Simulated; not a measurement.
**LaN (zincblende): a single-point run**

The task is a single-point run on LaN (zincblende). The structure is shown as the input types it.

Method: DFT PBE, scalar-relativistic, plane waves, PAW.

### Step 1. The starting structure

The structure is cubic, space group F-43m (No. 216). The conventional cell has a = 5.613 Å, b = 5.613 Å, c = 5.613 Å, α = 90.00°, β = 90.00°, γ = 90.00°. La (site symmetry -43m) has 4 N at 2.43 Å as nearest neighbours. Around N (site symmetry -43m) lie 4 La at 2.43 Å.

Structure file:

```
CELL_PARAMETERS angstrom
0.00000 2.80646 2.80646
2.80646 0.00000 2.80646
2.80646 2.80646 0.00000
ATOMIC_POSITIONS crystal
La 0.00000 0.00000 0.00000
N 0.25000 0.25000 0.25000
```

### Step 2. Running it

Contents of input.yaml:

```yaml
crystal:
  lattice:
    - [0.0, 2.8064599002, 2.8064599002]
    - [2.8064599002, 0.0, 2.8064599002]
    - [2.8064599002, 2.8064599002, 0.0]
  atoms:
    - { symbol: La, position: [0.0, 0.0, 0.0] }
    - { symbol: "N", position: [0.25, 0.25, 0.25] }
basis:
  ecutwfc: 420
  ecutrho_ratio: 4
kpoints:
  mp_grid: { grid: [10, 10, 10] }
hamiltonian:
  xc: pbe
scf:
  occupations: { method: gaussian, width: 0.05 }
  max_iter: 50
output:
  forces: true
  stress: true
total_charge: 6
```

Command:

```bash
$ dft run input.yaml --threads 2 --pin off --max-ram 2662MiB --backend cpu --events-out ev --progress --plain --runs-dir out
```

**Question.** How will this run end, and is anything wrong with its input?

This run ends as converged. It gives a pressure of 90 GPa, which is large and calls for a look at the input.

The suspect setting: total_charge is 6. The typed charge changes the electron count, so this is no longer the system that was meant.

Run again and compare: delete total_charge (the default then holds).

The run behind this (2 atoms in its input) needed 3.2 s (wall time) on 2 threads of Arm Neoverse N1, with a peak memory of 0.32 GiB. The host was shared, and the program was a development build.
